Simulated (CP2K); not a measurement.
# CH5AlF2Si (SMILES C[SiH2][Al]([F])[F]) at PM3

Aim: the energy difference between two shapes of CH5AlF2Si at PM3, from 2 runs. Input form: an ASE script.

The calculation is run with CP2K 2026.2.

4 further runs of the same task are left out: 4 set aside as unsound or not needed.

### Step 1. The structure to begin with

The species is CH5AlF2Si (10 atoms), meant as a singlet with charge 0. As SMILES, `C[SiH2][Al]([F])[F]`. The shape comes from GFN2-xTB, which is rough for such elements, and wasn't checked as a minimum.

Bond lengths: C1–Si2 1.907 Å, Si2–Al3 2.405 Å, Al3–F4 1.659 Å, Al3–F5 1.659 Å, C1–H6 1.087 Å, C1–H7 1.086 Å, C1–H8 1.087 Å, Si2–H9 1.480 Å, Si2–H10 1.479 Å. Some angles: C1–Si2–Al3 107.3°, Si2–Al3–F4 124.0°, Si2–Al3–F5 124.1°, F4–Al3–F5 111.9°, C1–Si2–H9 108.1°, C1–Si2–H10 108.1°, Al3–Si2–H9 113.8°, Al3–Si2–H10 113.9°, Si2–C1–H6 110.9°, Si2–C1–H7 112.0°.

### Step 2. Energy and forces at PM3

Input file calc.py:

```python
import numpy as np
from ase import Atoms
from ase.calculators.cp2k import CP2K

atoms = Atoms(['C', 'Si', 'Al', 'F', 'F', 'H', 'H', 'H', 'H', 'H'],
              positions=[(-0.736090, 0.304290, 1.342610),
                         (0.312000, 0.808420, -0.168770),
                         (0.619970, -1.159970, -1.516420),
                         (0.025510, -2.657230, -1.121030),
                         (1.452830, -1.183470, -2.950850),
                         (-0.238940, -0.472380, 1.917420),
                         (-0.920300, 1.141990, 2.008130),
                         (-1.699770, -0.089810, 1.031300),
                         (-0.389780, 1.907760, -0.867350),
                         (1.574570, 1.400400, 0.324940)])
atoms.set_cell([19.3, 20.6, 21.0])
atoms.center()
inp = """
&FORCE_EVAL
 METHOD QUICKSTEP
 &DFT
  &QS
   METHOD PM3
   EPS_DEFAULT 1.0E-10
   &SE
    &COULOMB
     CUTOFF [angstrom] 50
     RC_RANGE [angstrom] 0
    &END COULOMB
    &EXCHANGE
     CUTOFF [angstrom] 50
     RC_RANGE [angstrom] 0
    &END EXCHANGE
   &END SE
  &END QS
  &POISSON
   PERIODIC NONE
   POISSON_SOLVER ANALYTIC
  &END POISSON
  &SCF
   SCF_GUESS ATOMIC
   EPS_SCF 1.0E-06
   MAX_SCF 150
   ADDED_MOS 4
   &DIAGONALIZATION
    ALGORITHM STANDARD
   &END DIAGONALIZATION
   &MIXING
    METHOD DIRECT_P_MIXING
    ALPHA 0.4
   &END MIXING
  &END SCF
  &PRINT
   &MOMENTS
    PERIODIC F
    REFERENCE COM
    MAX_MOMENT 1
   &END MOMENTS
   &MO ON
    ENERGIES T
    OCCUPATION_NUMBERS T
    NDIGITS 6
    &EACH
     QS_SCF 0
    &END EACH
    ADD_LAST NUMERIC
   &END MO
   &HIRSHFELD OFF
   &END HIRSHFELD
  &END PRINT
 &END DFT
 &SUBSYS
 &END SUBSYS
&END FORCE_EVAL
"""
calculator = CP2K(command="cp2k.psmp -s", label="qs", inp=inp, basis_set=None, basis_set_file=None, potential_file=None, pseudo_potential=None, xc=None, cutoff=None, max_scf=None, charge=None, uks=False,
            force_eval_method=None, print_level="LOW", poisson_solver=None, stress_tensor=False)
atoms.calc = calculator
print("E / eV:", round(atoms.get_potential_energy(), 6))
forces = atoms.get_forces()
print(np.array2string(forces, precision=5, suppress_small=True))
print("largest force / (eV/A): %.4f" % np.linalg.norm(forces, axis=1).max())
```

Run with:

```bash
$ OMP_NUM_THREADS=1 python calc.py
```

The program printed:

```text
E / eV: -1202.005439
[[ 0.3522   0.26651 -0.4692 ]
 [-0.57976  0.26652  1.06081]
 [ 0.3732  -0.98431 -1.03145]
 [ 0.05597  0.26469  0.01223]
 [-0.11752  0.03732  0.21571]
 [ 0.11941 -0.15679  0.22058]
 [-0.03813  0.22681  0.15989]
 [-0.28902 -0.04884 -0.02617]
 [-0.09631  0.10432 -0.16655]
 [ 0.21996  0.02377  0.02415]]
largest force / (eV/A): 1.4738
```

qs.out:

```text
CP2K| version string:                                       CP2K version 2026.2
 CP2K| Input file name                                                    qs.inp

[... 16 lines left out ...]
 *** WARNING in qs_kind_types.F:2264 :: Information provided in the input ***
[... 8 lines left out ...]
 *** WARNING in qs_kind_types.F:2264 :: Information provided in the input ***
[... 78 lines left out ...]
  *** SCF run converged in    17 steps ***
[... 23 lines left out ...]
 SE_DIPOLE| Dipole type                                             non-periodic
[... 2 lines left out ...]
 SE_DIPOLE| Derivative [a.u.]       0.00000000       0.00000000       0.00000000
[... 27 lines left out ...]
 -------------------------------------------------------------------------------
```

It took 1.8 s on 1 thread of Intel Xeon Platinum 8375C at 2.90GHz (Ice Lake), shared host; peak memory 0.18 GiB.

### Step 3. The distorted shape, same level

Input file calc.py:

```python
import numpy as np
from ase import Atoms
from ase.calculators.cp2k import CP2K

atoms = Atoms(['C', 'Si', 'Al', 'F', 'F', 'H', 'H', 'H', 'H', 'H'],
              positions=[(-0.680416, 0.289411, 1.339678),
                         (0.221663, 0.760896, -0.175769),
                         (0.551044, -1.118779, -1.539045),
                         (0.077290, -2.629575, -1.136912),
                         (1.426877, -1.205963, -2.955399),
                         (-0.261658, -0.437297, 2.052945),
                         (-0.874586, 1.144773, 2.016591),
                         (-1.607747, -0.033744, 1.032804),
                         (-0.341602, 1.939664, -0.872933),
                         (1.491528, 1.350924, 0.366802)])
atoms.set_cell([19.1, 20.6, 21.0])
atoms.center()
cp2k_input = """
&FORCE_EVAL
    METHOD Quickstep
    &DFT
        CHARGE 0
        MULTIPLICITY 1
        &QS
            METHOD PM3
            EPS_DEFAULT 1.0E-10
            &SE
                &COULOMB
                    CUTOFF [angstrom] 50
                    RC_RANGE [angstrom] 0
                &END COULOMB
                &EXCHANGE
                    CUTOFF [angstrom] 50
                    RC_RANGE [angstrom] 0
                &END EXCHANGE
            &END SE
        &END QS
        &POISSON
            PERIODIC NONE
            POISSON_SOLVER ANALYTIC
        &END POISSON
        &SCF
            SCF_GUESS ATOMIC
            EPS_SCF 1.0E-06
            MAX_SCF 150
            ADDED_MOS 4
            &DIAGONALIZATION
                ALGORITHM STANDARD
            &END DIAGONALIZATION
            &MIXING
                METHOD DIRECT_P_MIXING
                ALPHA 0.4
            &END MIXING
        &END SCF
        &PRINT
            &MOMENTS
                PERIODIC F
                REFERENCE COM
                MAX_MOMENT 1
            &END MOMENTS
            &MO ON
                ENERGIES T
                OCCUPATION_NUMBERS T
                NDIGITS 6
                &EACH
                    QS_SCF 0
                &END EACH
                ADD_LAST NUMERIC
            &END MO
            &HIRSHFELD OFF
            &END HIRSHFELD
        &END PRINT
    &END DFT
    &SUBSYS
    &END SUBSYS
&END FORCE_EVAL
"""
calculator = CP2K(command="cp2k.psmp -s", label="job", inp=cp2k_input, basis_set=None, basis_set_file=None, potential_file=None, pseudo_potential=None, xc=None, cutoff=None, max_scf=None, charge=None, uks=False,
            force_eval_method=None, print_level="LOW", poisson_solver=None, stress_tensor=False)
atoms.calc = calculator
e = atoms.get_potential_energy()
f = atoms.get_forces()
print(f"energy = {e:.6f} eV")
print("forces (eV/angstrom):")
for s, v in zip(atoms.get_chemical_symbols(), f):
    print(f"{s:2s} {v[0]:10.5f} {v[1]:10.5f} {v[2]:10.5f}")
```

Run with:

```bash
$ OMP_NUM_THREADS=1 python calc.py
```

The program printed:

```text
energy = -1201.701627 eV
forces (eV/angstrom):
C     1.18524    1.30841    1.59358
Si    0.78704    1.09724    0.90898
Al    1.03305   -0.61692   -1.77414
F    -0.37904   -0.74785    0.34712
F    -0.24563    0.22235    0.36144
H     0.26755   -0.19213   -0.47314
H     0.08967    0.15609   -0.21337
H    -2.61191   -1.12941   -0.47519
H    -0.33715    0.03929   -0.04080
H     0.21118   -0.13707   -0.23447
```

job.out:

```text
CP2K| version string:                                       CP2K version 2026.2
 CP2K| Input file name                                                   job.inp

[... 16 lines left out ...]
 *** WARNING in qs_kind_types.F:2264 :: Information provided in the input ***
[... 8 lines left out ...]
 *** WARNING in qs_kind_types.F:2264 :: Information provided in the input ***
[... 78 lines left out ...]
  *** SCF run converged in    17 steps ***
[... 23 lines left out ...]
 SE_DIPOLE| Dipole type                                             non-periodic
[... 2 lines left out ...]
 SE_DIPOLE| Derivative [a.u.]       0.00000000       0.00000000       0.00000000
[... 27 lines left out ...]
 -------------------------------------------------------------------------------
```

It took 1.9 s on 1 thread of Intel Xeon Platinum 8375C at 2.90GHz (Ice Lake), shared host; peak memory 0.19 GiB.

### Step 4. Summary of results

At PM3:

| quantity | value |
| --- | --- |
| first shape: total energy | -44.17289 Eh |
| first shape: dipole moment | 0.68 D |
| first shape: HOMO energy | -9.04 eV |
| first shape: LUMO energy | -2.44 eV |
| first shape: HOMO–LUMO gap | 6.60 eV |
| first shape: heat of formation | -166.7 kcal/mol |
| distorted shape: total energy | -44.16172 Eh |
| distorted shape: dipole moment | 1.00 D |
| distorted shape: HOMO energy | -9.09 eV |
| distorted shape: LUMO energy | -2.40 eV |
| distorted shape: HOMO–LUMO gap | 6.69 eV |
| distorted shape: heat of formation | -159.7 kcal/mol |
| energy change with the atoms displaced | 0.304 eV |

**Reading.** With the atoms displaced the energy rises by 0.30 eV (7.0 kcal/mol). The first shape isn't relaxed at this level, so the change isn't measured from a minimum.
